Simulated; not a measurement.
# C2H5ClOSi: single point in a Gaussian basis in Python

Wanted for C2H5ClOSi: a single point in a Gaussian basis. SMILES: O[SiH]1CC1Cl.

Computed with an electronic-structure code through its Python package. Level of theory: B3LYP+D4/STO-3G.

## 1. The system

Bond lengths: O1–Si2 1.586 Å, Si2–C3 1.868 Å, Si2–C4 1.890 Å, C3–C4 1.522 Å, C4–Cl5 1.735 Å, O1–H6 1.029 Å, Si2–H7 1.474 Å, C3–H8 1.059 Å, C3–H9 1.104 Å, C4–H10 1.012 Å. Angles (14 of 19 angles, heavy atoms first): O1–Si2–C3 109.3°, O1–Si2–C4 120.7°, C3–Si2–C4 47.8°, Si2–C3–C4 66.9°, Si2–C4–C3 65.4°, Si2–C4–Cl5 114.9°, C3–C4–Cl5 117.4°, O1–Si2–H7 116.9°, C3–Si2–H7 105.9°, C4–Si2–H7 121.9°, Si2–O1–H6 117.8°, Si2–C3–H8 117.2°, Si2–C3–H9 116.3°, C4–C3–H8 119.8°.

No structure file is read: the coordinates are typed or built in the script.

## 2. The script

Input file run_energy.py:

```python
'''Electronic structure of the C2H5ClOSi molecule.'''

import dft as az
from ase import Atoms
import numpy as np

BASIS_SET = 'STO-3G'
FUNCTIONAL = 'b3lyp'
VDW = 'd4'

atoms = Atoms(['O', 'Si', 'C', 'C', 'Cl', 'H', 'H', 'H', 'H', 'H'], positions=[
    (-1.964, 0.0988, -0.5576),
    (-0.5305, -0.5654, -0.6923),
    (0.4127, -0.328, 0.9022),
    (1.0299, 0.4149, -0.2739),
    (0.8416, 2.1388, -0.3179),
    (-2.0084, 1.1043, -0.3445),
    (-0.4882, -2.0113, -0.9763),
    (-0.0697, 0.2141, 1.6729),
    (0.9665, -1.2057, 1.2783),
    (1.8933, 0.0884, -0.6879),
])
system = az.Crystal.molecule_from_ase(atoms)

job = (
    system.calculation()
    .basis(gaussian=BASIS_SET)
    .functional(FUNCTIONAL, dispersion=VDW)
    .scf(lower_state_search='light')
    .forces()
)
print(job.to_yaml())
out = job.run(threads=1)
report = out.report

print(f'E = {report["free_energy_ev"]:.6f} eV = {report["free_energy_ev"] / 27.211386246:.7f} Ha')
print('converged:', report['converged'], ' doubts:', report['published_state_doubts'] or 'none')

state = report['mean_field']['state']
print(f'mean field: {state["energy"]["hartree"]:.7f} Ha, <S^2> = {abs(state["spin_squared"]):.4f}, stability: {state.get("stability", {}).get("kind")}')

symbols = [site.symbol for site in system.cartesian_sites]
forces = np.array(report['forces_ev_ang'])
print('largest force', round(float(np.linalg.norm(forces, axis=1).max()), 4), 'eV/A, rms', round(float(np.sqrt((forces ** 2).mean())), 4))

charges = report['charge_distribution']
print('dipole moment', round(4.803205 * float(np.linalg.norm(charges['dipole_moment_e_ang'])), 3), 'D')
print('Mulliken:', [(s, round(q, 3)) for s, q in zip(symbols, charges['mulliken_charges_e'])])
```

## 3. Running it

Launch:

```console
> python run_energy.py
```

Log:

```text
crystal:
  periodic: [false, false, false]
  atoms:
    - { symbol: O, position_ang: [-1.964, 0.0988, -0.5576] }
    - { symbol: Si, position_ang: [-0.5305, -0.5654, -0.6923] }
    - { symbol: C, position_ang: [0.4127, -0.328, 0.9022] }
    - { symbol: C, position_ang: [1.0299, 0.4149, -0.2739] }
    - { symbol: Cl, position_ang: [0.8416, 2.1388, -0.3179] }
    - { symbol: H, position_ang: [-2.0084, 1.1043, -0.3445] }
    - { symbol: H, position_ang: [-0.4882, -2.0113, -0.9763] }
    - { symbol: H, position_ang: [-0.0697, 0.2141, 1.6729] }
    - { symbol: H, position_ang: [0.9665, -1.2057, 1.2783] }
    - { symbol: H, position_ang: [1.8933, 0.0884, -0.6879] }
basis:
  gaussian:
    orbitals: STO-3G
hamiltonian:
  xc: b3lyp
  dispersion: d4
scf:
  lower_state_search: light
output:
  forces: true

E = -24319.059386 eV = -893.7089484 Ha
converged: True  doubts: none
mean field: -893.6942469 Ha, <S^2> = 0.0000, stability: minimum
largest force 5.333 eV/A, rms 1.9643
dipole moment 1.762 D
Mulliken: [('O', -0.416), ('Si', 0.776), ('C', -0.339), ('C', -0.222), ('Cl', -0.148), ('H', 0.197), ('H', -0.093), ('H', 0.074), ('H', 0.061), ('H', 0.109)]
```

Wall time 2.3 s (1 thread of Arm Neoverse V2, shared host); peak memory 0.17 GiB.

Lines on the test bed's own set-up are left out of the output.

## 4. What the engine kept of the run

The report of the run holds:

```
             item         value
SCF cycles in all            14
         orbitals            38
total energy (eV)  -24319.05939
```

## 5. Outcome

| quantity | value |
| --- | --- |
| total energy | -24319.0594 eV |
| largest force | 5.333 eV/Å |
| dipole moment | 1.76 D |

**Reading.** Forces reach 5.33 eV/Å, so the atoms aren't at rest. The geometry is a force-field or estimated start, not a minimum of this method, and the basis set is short of its limit. b3lyp holds the VWN-RPA fit, as in Gaussian; the form of ORCA and Turbomole is b3lyp5.
